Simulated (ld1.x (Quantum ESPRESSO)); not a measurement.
**Zn: generating and testing an ultrasoft potential**

Do these settings give a usable potential? It is generated, then checked for transferability, scattering, ghosts and hardness.

Program: ld1.x (Quantum ESPRESSO) 7.5. Reference atom: PBE, scalar-relativistic, spherical and spin-unpolarised. All values are calculated.

## (1) Starting point

Typed settings, in words:

```
element                 : zinc (Zn, Z = 30)
type                    : ultrasoft
frozen core             : [Ar]
valence charge          : 12
reference configuration : 3d10 4s2 4p0
partial waves           : 4s (bound): rcut 1.50, rcutus 1.75 bohr; 4s channel at 2.25 Ry: rcut 1.50, rcutus 1.75 bohr; 4p (bound, empty): rcut 2.45, rcutus 3.40 bohr; 4p channel at 0.35 Ry: rcut 2.45, rcutus 3.40 bohr; 3d (bound): rcut 1.10, rcutus 1.35 bohr; 3d channel at 1.65 Ry: rcut 1.10, rcutus 1.35 bohr
local potential         : all-electron potential smoothed inside 2.10 bohr (lloc = -2)
core correction         : Bessel-smoothed model core inside 0.70 bohr
augmentation charge     : PSQ, radius 1.00 bohr
```

The outer shells as boxes (Hund's rule for the drawing; the calculation is spin-unpolarised):

```
[Ar] core
3d [↑↓][↑↓][↑↓][↑↓][↑↓]
4s [↑↓]
4p [  ][  ][  ]
```

The nodes and maxima of the atom's own shells, from an earlier all-electron run, set the scale for the radii.

All-electron outer shells of the reference configuration (PBE, scalar-relativistic, ld1.x):

```csv
shell,level (eV),outermost node (bohr),outermost maximum (bohr)
3s,-129.23,0.28,0.59
3p,-83.40,0.25,0.59
3d,-10.14,–,0.57
4s,-5.98,0.85,2.09
4p,-1.12,0.92,3.08
```

## (2) The generation run

Contents of Zn.in:

```
 &input
   title='Zn', zed=30., rel=1, dft='PBE', iswitch=3,
   config='[Ar] 3d10 4s2 4p0',
   nld=3, rlderiv=3.70, eminld=-3.0, emaxld=5.0, deld=0.02
 /
 &inputp
   pseudotype=3, tm=.true., lloc=-2, rcloc=2.10,
   nlcc=.true., new_core_ps=.true., rcore=0.70,
   which_augfun='PSQ', rmatch_augfun=1.00,
   file_pseudopw='Zn.UPF', file_wfcaegen='ae.wfc', file_wfcncgen='nc.wfc', file_beta='beta', file_chi='chi', file_wfcusgen='us.wfc'
 /
6
4S  1  0   2.00   0.00  1.50  1.75  0.0
4S  1  0   0.00   2.25  1.50  1.75  0.0
4P  2  1   0.00   0.00  2.45  3.40  0.0
4P  2  1   0.00   0.35  2.45  3.40  0.0
3D  3  2  10.00   0.00  1.10  1.35  0.0
3D  3  2   0.00   1.65  1.10  1.35  0.0
 &test
   configts(1)='3d10 4s2 4p0'
 /
```

Run with:

```
ld1.x < Zn.in > Zn.out
```

What the program wrote to Zn.out (without the banner and most projector matrices):

```text
     Program LD1 v.7.5
     --------------------------- All-electron run ----------------------------

     Zn
     scalar relativistic calculation

     atomic number is 30.00
     dft =PBE   lsd =0 sic =0 latt =0  beta=0.20 tr2=1.0E-14
     Exchange-correlation= PBE
                           (   1   4   3   4   0   0   0)
     mesh =1201 r(mesh) =  99.36527 a.u. xmin = -7.00 dx = 0.01250
     1 Ry =  13.60569312 eV, c = 137.03599908

     n l     nl                  e(Ry)          e(Ha)          e(eV)
     1 0     1S 1( 2.00)      -700.1289      -350.0645     -9525.7391
     2 0     2S 1( 2.00)       -85.1358       -42.5679     -1158.3320
     2 1     2P 1( 6.00)       -73.7947       -36.8974     -1004.0284
     3 0     3S 1( 2.00)        -9.4984        -4.7492      -129.2320
     3 1     3P 1( 6.00)        -6.1299        -3.0650       -83.4022
     3 2     3D 1(10.00)        -0.7453        -0.3726       -10.1401
     4 0     4S 1( 2.00)        -0.4394        -0.2197        -5.9784
     4 1     4P 1( 0.00)        -0.0820        -0.0410        -1.1157

     final scf error:  2.0E-15 reached in  27 iterations

     Etot =   -3592.040867 Ry,   -1796.020433 Ha,  -48872.205716 eV

     Ekin =    3649.231452 Ry,    1824.615726 Ha,   49650.323265 eV
     Encl =   -8655.752198 Ry,   -4327.876099 Ha, -117767.508157 eV
     Eh   =    1557.506062 Ry,     778.753031 Ha,   21190.949512 eV
     Exc  =    -143.026182 Ry,     -71.513091 Ha,   -1945.970336 eV

     normalization and overlap integrals

     s(1S/1S) =  1.000000  <r> =   0.0503  <r2> =    0.0034  r(max) =   0.0329
     s(2S/2S) =  1.000000  <r> =   0.2262  <r2> =    0.0604  r(max) =   0.1894
     s(2P/2P) =  1.000000  <r> =   0.1983  <r2> =    0.0482  r(max) =   0.1513
     s(3S/3S) =  1.000000  <r> =   0.6810  <r2> =    0.5360  r(max) =   0.5908
     s(3P/3P) =  1.000000  <r> =   0.7133  <r2> =    0.6015  r(max) =   0.5908
     s(3D/3D) =  1.000000  <r> =   0.9115  <r2> =    1.1324  r(max) =   0.5691
     s(4S/4S) =  1.000000  <r> =   2.6547  <r2> =    8.2934  r(max) =   2.0882
     s(4P/4P) =  1.000000  <r> =   4.3426  <r2> =   23.2889  r(max) =   3.0765

     ------------------------ End of All-electron run ------------------------

     --------------------- Generating US pseudopotential ---------------------

      Generating local potential from pseudized AE potential:
      Matching radius rcloc =   2.1000
      Enforcing V''(0)=0 (lloc=-2)

      Local pseudo, rcloc= 2.114 Estimated cut-off energy=     7.11 Ry

      Computing core charge for nlcc:

       r > 0.70 : true rho core
      Core charge pseudized with two Bessel functions
      Integrated core pseudo-charge :  10.04
      Wfc-us  4S rcutus= 1.731  Estimated cut-off energy=    13.98 Ry
      Wfc-us  4S rcutus= 1.731  Estimated cut-off energy=    18.00 Ry
      Wfc-us  4P rcutus= 3.400  Estimated cut-off energy=     6.54 Ry
      Wfc-us  4P rcutus= 3.400  Estimated cut-off energy=     7.92 Ry
      Wfc-us  3D rcutus= 1.348  Estimated cut-off energy=    64.16 Ry
      Wfc-us  3D rcutus= 1.348  Estimated cut-off energy=   112.42 Ry

     Q pseudized with Bessel functions
     Expected ecutrho=     402.2770 due to l1=  2   l2=  2

     ------------------- End of pseudopotential generation -------------------

     [... the all-electron block is printed once more ...]


     Computing logarithmic derivative in   3.68796
     Computing logarithmic derivative in   3.68796
     Computing the partial wave expansion
     R is outside the sphere for l=    0 j= 0.00
     R is outside the sphere for l=    0 j= 0.00
     R is outside the sphere for l=    1 j= 0.00
     R is outside the sphere for l=    1 j= 0.00
     R is outside the sphere for l=    2 j= 0.00
     R is outside the sphere for l=    2 j= 0.00

     ---------------------- Testing the pseudopotential ----------------------

     Zn
     scalar relativistic calculation

     atomic number is 30.00   valence charge is 12.00
     dft =PBE   lsd =0 sic =0 latt =0  beta=0.20 tr2=1.0E-14
     mesh =1201 r(mesh) =  99.36527 xmin = -7.00 dx = 0.01250

     n l     nl             e AE (Ry)        e PS (Ry)    De AE-PS (Ry)
     3 2     3D   1(10.00)       -0.74529       -0.74529        0.00000
     1 0     4S   1( 2.00)       -0.43941       -0.43941        0.00000
     2 1     4P   1( 0.00)       -0.08200       -0.08200        0.00000

     eps = 4.5E-17  iter =  6

     Etot =   -3592.040867 Ry,   -1796.020433 Ha,  -48872.205716 eV
     Etotps =  -151.676854 Ry,     -75.838427 Ha,   -2063.668729 eV

     Ekin =      46.831719 Ry,      23.415859 Ha,     637.177997 eV
     Encl =    -242.192911 Ry,    -121.096456 Ha,   -3295.202428 eV
     Ehrt =     122.823826 Ry,      61.411913 Ha,    1671.103282 eV
     Ecxc =     -50.330718 Ry,     -25.165359 Ha,    -684.784302 eV
     (Ecc =     -23.207227 Ry,     -11.603614 Ha,    -315.750411 eV)
     Epseu=     -28.808770 Ry,     -14.404385 Ha,    -391.963278 eV

     ---------------------- End of pseudopotential test ----------------------
```

Run time: 1.3 s. Hardware: 1 thread of Neoverse-V2, shared host. This counts the later configuration tests of the new file too.

All-electron and pseudo partial waves u(r) = r·R(r), from the program's wave files:

| r (bohr) | 3d AE | 3d PS | 4s AE | 4s PS |
| --- | --- | --- | --- | --- |
| 0.170 | 0.3426 | 0.0194 | 0.1625 | 0.0245 |
| 0.340 | 0.8350 | 0.1340 | -0.1369 | 0.0560 |
| 0.510 | 1.0265 | 0.3538 | -0.2774 | 0.1000 |
| 0.680 | 1.0073 | 0.5926 | -0.1819 | 0.1593 |
| 0.850 | 0.9041 | 0.7398 | 0.0044 | 0.2332 |
| 1.020 | 0.7819 | 0.7491 | 0.1941 | 0.3178 |
| 1.190 | 0.6658 | 0.6648 | 0.3534 | 0.4064 |
| 1.360 | 0.5634 | 0.5634 | 0.4747 | 0.4906 |
| 1.530 | 0.4761 | 0.4761 | 0.5603 | 0.5626 |
| 1.700 | 0.4025 | 0.4025 | 0.6157 | 0.6157 |
| 1.870 | 0.3408 | 0.3408 | 0.6468 | 0.6468 |
| 2.040 | 0.2890 | 0.2890 | 0.6589 | 0.6589 |
| 2.210 | 0.2455 | 0.2455 | 0.6565 | 0.6565 |
| 2.380 | 0.2089 | 0.2089 | 0.6432 | 0.6432 |
| 2.550 | 0.1779 | 0.1779 | 0.6219 | 0.6219 |
| 2.720 | 0.1517 | 0.1517 | 0.5950 | 0.5950 |
| 2.890 | 0.1294 | 0.1294 | 0.5644 | 0.5644 |
| 3.060 | 0.1106 | 0.1106 | 0.5317 | 0.5317 |
| 3.230 | 0.0945 | 0.0945 | 0.4978 | 0.4978 |
| 3.400 | 0.0808 | 0.0808 | 0.4638 | 0.4638 |
| 3.570 | 0.0691 | 0.0691 | 0.4304 | 0.4304 |
| 3.740 | 0.0592 | 0.0592 | 0.3979 | 0.3979 |
| 3.910 | 0.0507 | 0.0507 | 0.3668 | 0.3668 |
| 4.080 | 0.0434 | 0.0434 | 0.3373 | 0.3373 |
| 4.250 | 0.0372 | 0.0372 | 0.3094 | 0.3094 |
| 4.420 | 0.0319 | 0.0319 | 0.2833 | 0.2833 |

## (3) Transferability test

Contents of Zn.test.in:

```
 &input
   title='Zn', zed=30., rel=1, dft='PBE', iswitch=2,
   config='[Ar] 3d10 4s2 4p0'
 /
 &test
   file_pseudo='Zn.UPF', nconf=8,
   configts(1)='3d10 4s2 4p0',
   configts(2)='3d10 4s1 4p0',
   configts(3)='3d10 4s0 4p0',
   configts(4)='3d9 4s0 4p0',
   configts(5)='3d9 4s2 4p0',
   configts(6)='3d8 4s0 4p0',
   configts(7)='3d10 4s1.5 4p0',
   configts(8)='3d9 4s2 4p1'
 /
```

Run with:

```
ld1.x < Zn.test.in > Zn.test.out
```

Zn.test.out, the pseudopotential blocks, each with the warnings that came before it:

```text
     ---------------------- Testing the pseudopotential ----------------------

     Zn
     scalar relativistic calculation

     atomic number is 30.00   valence charge is 12.00
     dft =PBE   lsd =0 sic =0 latt =0  beta=0.20 tr2=1.0E-14
     mesh =1201 r(mesh) =  99.36527 xmin = -7.00 dx = 0.01250

     n l     nl             e AE (Ry)        e PS (Ry)    De AE-PS (Ry)
     3 2     3D   1(10.00)       -0.74529       -0.74529        0.00000
     1 0     4S   1( 2.00)       -0.43941       -0.43941        0.00000
     2 1     4P   1( 0.00)       -0.08200       -0.08200        0.00000

     eps = 4.9E-17  iter =  6

     Etot =   -3592.040867 Ry,   -1796.020433 Ha,  -48872.205716 eV
     Etotps =  -151.676854 Ry,     -75.838427 Ha,   -2063.668730 eV

     Ekin =      46.831719 Ry,      23.415859 Ha,     637.177997 eV
     Encl =    -242.192911 Ry,    -121.096456 Ha,   -3295.202428 eV
     Ehrt =     122.823826 Ry,      61.411913 Ha,    1671.103282 eV
     Ecxc =     -50.330718 Ry,     -25.165359 Ha,    -684.784302 eV
     (Ecc =     -23.207227 Ry,     -11.603614 Ha,    -315.750411 eV)
     Epseu=     -28.808770 Ry,     -14.404385 Ha,    -391.963278 eV

     ---------------------- End of pseudopotential test ----------------------

     ---------------------- Testing the pseudopotential ----------------------

     Zn
     [...]
     n l     nl             e AE (Ry)        e PS (Ry)    De AE-PS (Ry)
     3 2     3D   1(10.00)       -1.45234       -1.45243        0.00009
     1 0     4S   1( 1.00)       -1.02881       -1.02895        0.00015
     2 1     4P   1( 0.00)       -0.57164       -0.57177        0.00012

     eps = 3.2E-15  iter =  9

     Etot =   -3591.314101 Ry,   -1795.657050 Ha,  -48862.317563 eV
     Etotps =  -150.949945 Ry,     -75.474972 Ha,   -2053.778623 eV
     dEtot_ae =       0.726766 Ry
     dEtot_ps =       0.726909 Ry,   Delta E=      -0.000144 Ry

     [...]
     ---------------------- End of pseudopotential test ----------------------

     ---------------------- Testing the pseudopotential ----------------------

     Zn
     [...]
     n l     nl             e AE (Ry)        e PS (Ry)    De AE-PS (Ry)
     3 2     3D   1(10.00)       -2.26787       -2.26781       -0.00006
     1 0     4S   1( 0.00)       -1.69262       -1.69279        0.00018
     2 1     4P   1( 0.00)       -1.15083       -1.15132        0.00049

     eps = 3.2E-15  iter =  7

     Etot =   -3589.958585 Ry,   -1794.979293 Ha,  -48843.874834 eV
     Etotps =  -149.594126 Ry,     -74.797063 Ha,   -2035.331767 eV
     dEtot_ae =       2.082281 Ry
     dEtot_ps =       2.082728 Ry,   Delta E=      -0.000447 Ry

     [...]
     ---------------------- End of pseudopotential test ----------------------

     Warning: n=3, l=2 expected 0 nodes, found 1
     ---------------------- Testing the pseudopotential ----------------------

     Zn
     [...]
     n l     nl             e AE (Ry)        e PS (Ry)    De AE-PS (Ry)
     3 2     3D   1( 9.00)       -3.72772       -3.75238        0.02467  !
     1 0     4S   1( 0.00)       -2.61361       -2.61591        0.00230
     2 1     4P   1( 0.00)       -1.95828       -1.96706        0.00878  !

     eps = 2.4E-15  iter = 10

     Etot =   -3586.979404 Ry,   -1793.489702 Ha,  -48803.341013 eV
     Etotps =  -146.603919 Ry,     -73.301959 Ha,   -1994.647928 eV
     dEtot_ae =       5.061462 Ry
     dEtot_ps =       5.072935 Ry,   Delta E=      -0.011473 Ry

     [...]
     ---------------------- End of pseudopotential test ----------------------

     ---------------------- Testing the pseudopotential ----------------------

     Zn
     [...]
     n l     nl             e AE (Ry)        e PS (Ry)    De AE-PS (Ry)
     3 2     3D   1( 9.00)       -1.93404       -1.95363        0.01960  !
     1 0     4S   1( 2.00)       -1.16804       -1.16793       -0.00011
     2 1     4P   1( 0.00)       -0.65977       -0.66102        0.00126

     eps = 6.0E-15  iter = 17

     Etot =   -3590.725187 Ry,   -1795.362593 Ha,  -48854.304978 eV
     Etotps =  -150.351795 Ry,     -75.175898 Ha,   -2045.640390 eV
     dEtot_ae =       1.315680 Ry
     dEtot_ps =       1.325059 Ry,   Delta E=      -0.009379 Ry

     [...]
     ---------------------- End of pseudopotential test ----------------------

     ---------------------- Testing the pseudopotential ----------------------

     Zn
     [...]
     n l     nl             e AE (Ry)        e PS (Ry)    De AE-PS (Ry)
     3 2     3D   1( 8.00)       -5.39104       -5.46080        0.06976  !
     1 0     4S   1( 0.00)       -3.64200       -3.65388        0.01188  !
     2 1     4P   1( 0.00)       -2.88474       -2.92963        0.04489  !

     eps = 5.1E-15  iter = 10

     Etot =   -3582.436132 Ry,   -1791.218066 Ha,  -48741.526649 eV
     Etotps =  -142.014886 Ry,     -71.007443 Ha,   -1932.210964 eV
     dEtot_ae =       9.604734 Ry
     dEtot_ps =       9.661968 Ry,   Delta E=      -0.057233 Ry

     [...]
     ---------------------- End of pseudopotential test ----------------------

     ---------------------- Testing the pseudopotential ----------------------

     Zn
     [...]
     n l     nl             e AE (Ry)        e PS (Ry)    De AE-PS (Ry)
     3 2     3D   1(10.00)       -1.08333       -1.08348        0.00014
     1 0     4S   1( 1.50)       -0.72323       -0.72332        0.00008
     2 1     4P   1( 0.00)       -0.31180       -0.31185        0.00005

     eps = 6.3E-15  iter = 11

     Etot =   -3591.751244 Ry,   -1795.875622 Ha,  -48868.265197 eV
     Etotps =  -151.387184 Ry,     -75.693592 Ha,   -2059.727568 eV
     dEtot_ae =       0.289623 Ry
     dEtot_ps =       0.289670 Ry,   Delta E=      -0.000047 Ry

     [...]
     ---------------------- End of pseudopotential test ----------------------

     ---------------------- Testing the pseudopotential ----------------------

     Zn
     [...]
     n l     nl             e AE (Ry)        e PS (Ry)    De AE-PS (Ry)
     3 2     3D   1( 9.00)       -1.33743       -1.35455        0.01712  !
     1 0     4S   1( 2.00)       -0.63629       -0.63545       -0.00084
     2 1     4P   1( 1.00)       -0.19071       -0.19105        0.00034

     eps = 6.2E-16  iter = 16

     Etot =   -3591.140966 Ry,   -1795.570483 Ha,  -48859.961944 eV
     Etotps =  -150.768339 Ry,     -75.384170 Ha,   -2051.307758 eV
     dEtot_ae =       0.899901 Ry
     dEtot_ps =       0.908515 Ry,   Delta E=      -0.008614 Ry

     [...]
     ---------------------- End of pseudopotential test ----------------------
```

Excitation and ionisation energies from 3d10 4s2 4p0, with the error of the potential. A star marks tests that logged a warning.

| valence configuration | charge | ΔE all-electron (eV) | error AE − PS (meV) |
| --- | --- | --- | --- |
| 3d10 4s1 4p0 | +1 | 9.888 | -2.0 |
| 3d10 4s0 4p0 | +2 | 28.331 | -6.1 |
| 3d9 4s0 4p0 * | +3 | 68.865 | -156 |
| 3d9 4s2 4p0 | +1 | 17.901 | -128 |
| 3d8 4s0 4p0 | +4 | 130.679 | -779 |
| 3d10 4s1.5 4p0 | +0.5 | 3.941 | -0.6 |
| 3d9 4s2 4p1 | 0 | 12.244 | -117 |

## (4) Does it scatter like the atom?

Taken from the files of the generation run. The phase is arctan(r·u′/u) with u = r·R, unwrapped, with energies in Ry. A pole is an energy at which the radial function vanishes at the test radius. The pseudo phase is shifted by a multiple of π to meet the all-electron one at the reference energy. Levels narrower than the energy grid can be missing from the poles. Where the grid stepped over a known ghost or core level, its pole and its step of π were put in at the level's energy. The last column is the largest difference on the grid between −1 and +1 Ry.

```tsv
channel	radius (bohr)	reference (Ry)	poles AE	poles PS	window around the reference with phases within 0.05 rad (Ry)	largest difference near zero (rad)
s	3.69	-0.44	-0.14, 3.12	-0.56, -0.14, 3.12	above -0.6	3.145
p	3.69	-0.08	0.54, 3.89	0.54, 3.51	below 1.7	0.000
d	3.69	-0.75	-0.73, 1.74	-0.73, 1.74	the whole range	0.001
```

Phases (rad) along the scan:

| E (Ry) | s AE | s PS | d AE | d PS |
| --- | --- | --- | --- | --- |
| -3.00 | 1.403 | 4.545 | 1.419 | 1.419 |
| -2.52 | 1.385 | 4.526 | 1.405 | 1.405 |
| -2.04 | 1.358 | 4.499 | 1.389 | 1.389 |
| -1.56 | 1.312 | 4.454 | 1.365 | 1.365 |
| -1.08 | 1.205 | 4.347 | 1.325 | 1.325 |
| -0.60 | 0.268 | 3.413 | -1.835 | -1.835 |
| -0.12 | -1.587 | -1.587 | -1.968 | -1.968 |
| 0.36 | -1.792 | -1.792 | -2.373 | -2.373 |
| 0.84 | -2.069 | -2.068 | -4.060 | -4.060 |
| 1.32 | -3.411 | -3.409 | -4.576 | -4.576 |
| 1.80 | -4.390 | -4.390 | -4.727 | -4.727 |
| 2.28 | -4.585 | -4.585 | -4.835 | -4.835 |
| 2.76 | -4.670 | -4.670 | -5.003 | -5.003 |
| 3.24 | -4.725 | -4.725 | -5.870 | -5.851 |
| 3.72 | -4.774 | -4.773 | -7.477 | -7.469 |
| 4.20 | -4.830 | -4.829 | -7.707 | -7.704 |
| 4.68 | -4.924 | -4.919 | -7.790 | -7.788 |

## (5) Plane-wave convergence, by spherical Bessel functions

This step uses the generator's waves and projectors in a separate script. Basis: spherical Bessel functions vanishing at 20 bohr, q² up to the cutoff; potential fixed at the reference.

All-electron valence levels (Ry): 4s -0.4394, 4p -0.0820, 3d -0.7453. The lowest levels of each channel (Ry) by cutoff; the last column sums, over occupied levels, occupation times the distance from the level at 400 Ry. A positive value at high cutoff is not a bound level.

| cutoff (Ry) | s #1 | s #2 | p #1 | d #1 | f #1 | Σ f·Δε (mRy) |
| --- | --- | --- | --- | --- | --- | --- |
| 8 | -0.4367 | 0.0050 | -0.0820 | 0.0650 | 0.1145 | 8108.3 |
| 18 | -0.4393 | -0.2808 | -0.0820 | -0.2203 | 0.1145 | 5250.6 |
| 35 | -0.5060 | -0.4393 | -0.0820 | -0.6831 | 0.1145 | 621.9 |
| 55 | -0.5476 | -0.4393 | -0.0820 | -0.7434 | 0.1145 | 19.2 |
| 70 | -0.5556 | -0.4393 | -0.0820 | -0.7444 | 0.1145 | 8.7 |
| 90 | -0.5577 | -0.4393 | -0.0820 | -0.7451 | 0.1145 | 2.5 |
| 110 | -0.5601 | -0.4393 | -0.0820 | -0.7452 | 0.1145 | 1.0 |
| 140 | -0.5609 | -0.4393 | -0.0820 | -0.7453 | 0.1145 | 0.4 |
| 400 | -0.5622 | -0.4393 | -0.0820 | -0.7453 | 0.1145 | 0.0 |

The sum stays within 10 mRy from 70 Ry and within 1 mRy from 110 Ry. The sum leaves out empty levels, which can need more. Ghost test: ghost state, bound below the all-electron valence or empty levels of the same l: s at -7.6 eV.

## (6) Outcome

| quantity | value |
| --- | --- |
| cutoffs for 10 and 1 mRy, occupied levels | 70 Ry and 110 Ry |
| bound ghosts | s at -7.65 eV |
| largest test error (AE − PS) | -779 meV, for 3d8 4s0 4p0 |
| largest phase difference near zero energy, channels read | 3.145 rad |
| lowest eigenvalue of the overlap (Bessel basis) | 0.359 (d) |
| density cutoff estimated by the generator | 402 Ry |

What this shows: It has a bound ghost (s), a state that the atom doesn't have, and that rules the file out. By total energies transferability is poor: the largest error is 779 meV on 130.7 eV, for 3d8 4s0 4p0. That test lies far up in energy; among those under 40 eV, nearer to bonding, the largest error is 128 meV. The potential is of middling hardness: the looser tolerance needs 70 Ry. The slowest occupied level is 3d: taken alone it needs 70 Ry to come within 1 mRy, against 12 Ry for 4s. Of the channels read, s scatters worst near zero energy, by up to 3.15 rad. A step near π is an extra or missing state, not a misfit of shape. The pseudo curves have a pole with no partner nearby in the atom's: s at -0.56 Ry.
